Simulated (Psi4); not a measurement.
# InI3 (indium triiodide) at M06-L/def2-SVP (core potential)

What is the energy change on altering one bond length of InI3 (indium triiodide) at M06-L/def2-SVP (core potential)? 

The results are computed with Psi4 1.11.

1 further run of the same task is left out (set aside as unsound or not needed).

### Step 1. The structure to begin with

InI3 has 4 atoms, charge 0, and is taken as a singlet. As SMILES, `[I][In]([I])[I]`. The coordinates come from a PBE0-D4/def2-TZVP relaxation.

Bond lengths: I1–In2 2.637 Å, In2–I3 2.637 Å, In2–I4 2.637 Å. Angles: I1–In2–I3 120.0°, I1–In2–I4 120.0°, I3–In2–I4 120.0°.

### Step 2. Energy and forces at M06-L/def2-SVP (core potential)

Input file i3in.dat:

```
memory 2200 mb

molecule m {
  I     -0.247070     0.395470     2.595870
  In     0.000010    -0.000010    -0.000050
  I      1.245560    -2.145960    -0.894320
  I     -0.998500     1.750510    -1.701490
  symmetry c1
}

set globals {
  basis def2-SVP
  reference rks
  puream true
  e_convergence 1e-09
  d_convergence 1e-08
  scf_type pk
  dft_radial_points 99
  dft_spherical_points 590
}

e_tot, wfn = gradient("m06-l", return_wfn=True)
oeprop(wfn, "WIBERG_LOWDIN_INDICES", "MAYER_INDICES", "LOWDIN_CHARGES", title="M06-L")
```

Started as:

```sh
$ psi4 -n 1 i3in.dat i3in.out
```

i3in.out:

```text
[...]
    !!!  WARNING: ECP capability is in beta. Please check occupations closely.  !!!
[...]
  Running in c1 symmetry.
[...]
  Nuclear repulsion =  533.202809596718794
[...]
  Multiplicity = 1
[...]
  Nalpha       = 48
  Nbeta        = 48
[...]
    Number of basis functions: 104
[...]
   @RKS iter   1: -1083.59146120917012   -8.26828e+00   8.30166e-03 DIIS/ADIIS
[...]
   @RKS iter  11: -1084.04451508914667   -2.66027e-11   8.74177e-09 DIIS
[...]
    Orbital Energies [Eh]
    ---------------------
    Doubly Occupied:
       1A     -6.774338     2A     -6.774331     3A     -6.774329
       4A     -4.810791     5A     -4.810785     6A     -4.810779
       7A     -4.800686     8A     -4.800681     9A     -4.800678
      10A     -4.799098    11A     -4.799091    12A     -4.799091
      13A     -4.650108    14A     -3.069780    15A     -3.064095
      16A     -3.064093    17A     -1.882408    18A     -1.882396
      19A     -1.882392    20A     -1.880071    21A     -1.880064
      22A     -1.880054    23A     -1.878870    24A     -1.878860
      25A     -1.878854    26A     -1.870697    27A     -1.870693
      28A     -1.870691    29A     -1.870653    30A     -1.870645
      31A     -1.870643    32A     -0.779362    33A     -0.778236
      34A     -0.778235    35A     -0.773832    36A     -0.773831
[...]
  @RKS Final Energy: -1084.04451508914667
   => Energetics <=
    Nuclear Repulsion Energy =            533.2028095967187937
    One-Electron Energy =               -2952.4411762571367035
    Two-Electron Energy =                1419.3422633426873745
    DFT Exchange-Correlation Energy =     -84.1484117714161641
    Empirical Dispersion Energy =           0.0000000000000000
    VV10 Nonlocal Energy =                  0.0000000000000000
    Total Energy =                      -1084.0445150891466710
[...]
 Multipole Moments:
 ------------------------------------------------------------------------------------
     Multipole            Electronic (a.u.)      Nuclear  (a.u.)        Total (a.u.)
 ------------------------------------------------------------------------------------
 L = 1.  Multiply by 2.5417464519 to convert [e a0] to [Debye]
 Dipole X            :         -0.0000241           -0.0000317           -0.0000558
 Dipole Y            :          0.0000656            0.0000396            0.0001052
 Dipole Z            :         -0.0003209            0.0001662           -0.0001547
 Magnitude           :                                                    0.0001952
[...]
  -Total Gradient:
     Atom            X                  Y                   Z
    ------   -----------------  -----------------  -----------------
       1        0.001098244185    -0.001756693435    -0.011636281467
       2       -0.000008183951     0.000014337525    -0.000007220747
       3       -0.005566428044     0.009589916546     0.004028193970
       4        0.004470413250    -0.007836638399     0.007566367999
[...]
```

Run time: 55 s. Hardware: 1 thread of Intel Xeon Platinum 8259CL at 2.50GHz (Skylake/Cascade Lake), shared host; peak memory 0.97 GiB.

### Step 3. The distorted shape

Input file input.inp:

```
memory 2200 MB

molecule {
  0 1
  I     -0.433910     0.717376     2.730016
  In    -0.186830     0.321896     0.134096
  I      1.245560    -2.145960    -0.894320
  I     -1.185340     2.072416    -1.567344
  units angstrom
  symmetry c1
}

set globals {
  basis                def2-SVP
  puream               true
  e_convergence        1e-09
  d_convergence        1e-08
  scf_type             pk
  dft_radial_points    99
  dft_spherical_points 590
}

energy_value, wavefunction = gradient('m06-l', return_wfn=True)
oeprop(wavefunction, 'WIBERG_LOWDIN_INDICES', 'DIPOLE', 'LOWDIN_CHARGES', title='M06-L')
print_variables()
```

Started as:

```sh
$ psi4 input.inp input.out -n 1
```

input.out, cut to the lines that bear on the results:

```text
[...]
    !!!  WARNING: ECP capability is in beta. Please check occupations closely.  !!!
[...]
  Running in c1 symmetry.
[...]
  Nuclear repulsion =  509.251284337309926
[...]
  Multiplicity = 1
[...]
  Nalpha       = 48
  Nbeta        = 48
[...]
    Number of basis functions: 104
[...]
   @RKS iter   1: -1083.55492576344932   -8.37947e+00   8.44617e-03 ADIIS/DIIS
[...]
   @RKS iter  13: -1084.03345403383173   -2.72848e-12   2.36679e-09 DIIS
[...]
  @RKS Final Energy: -1084.03345403383173
   => Energetics <=
    Nuclear Repulsion Energy =            509.2512843373099258
    One-Electron Energy =               -2904.4510550591708125
    Two-Electron Energy =                1395.2596114693033087
    DFT Exchange-Correlation Energy =     -84.0932947812742668
    Empirical Dispersion Energy =           0.0000000000000000
    VV10 Nonlocal Energy =                  0.0000000000000000
    Total Energy =                      -1084.0334540338317311
[...]
  -Total Gradient:
     Atom            X                  Y                   Z
    ------   -----------------  -----------------  -----------------
       1        0.000410578143    -0.000574693791    -0.010920580263
       2       -0.018241582502     0.031428332690     0.013099748866
       3        0.014181861196    -0.024433891178    -0.010180910573
       4        0.003710402469    -0.006525301370     0.007958391759
[...]
 Multipole Moments:
 ------------------------------------------------------------------------------------
     Multipole            Electronic (a.u.)      Nuclear  (a.u.)        Total (a.u.)
 ------------------------------------------------------------------------------------
 L = 1.  Multiply by 2.5417464519 to convert [e a0] to [Debye]
 Dipole X            :         -0.4836050            0.1478642           -0.3357408
 Dipole Y            :          0.8332198           -0.2547697            0.5784501
 Dipole Z            :          0.3470040           -0.1060189            0.2409850
 Magnitude           :                                                    0.7109150
[...]
```

Run time: 54 s. Hardware: 1 thread of Intel Xeon Platinum 8259CL at 2.50GHz (Skylake/Cascade Lake), shared host; peak memory 0.95 GiB.

### Step 4. What came out

At M06-L/def2-SVP (core potential):

```
                                                          quantity           value
                                         first shape: total energy  -1084.04452 Eh
                                        first shape: dipole moment          0.00 D
                                          first shape: HOMO energy        -6.67 eV
                                          first shape: LUMO energy        -3.33 eV
                                        first shape: HOMO–LUMO gap         3.34 eV
                             first shape: largest force on an atom      0.608 eV/Å
                                     distorted shape: total energy  -1084.03345 Eh
                                    distorted shape: dipole moment          1.81 D
                                      distorted shape: HOMO energy        -6.33 eV
                                      distorted shape: LUMO energy        -4.12 eV
                                    distorted shape: HOMO–LUMO gap         2.21 eV
                         distorted shape: largest force on an atom      1.986 eV/Å
energy change with the In2–I3 bond stretched from 2.637 to 3.033 Å        0.301 eV
```

In words: With the In2–I3 bond stretched from 2.637 to 3.033 Å the energy rises by 0.30 eV (29.0 kJ/mol). The first shape isn't relaxed at this level, so the change isn't measured from a minimum. The largest force (first shape) is 0.61 eV/Å: the shape isn't a stationary point for this species at this level.
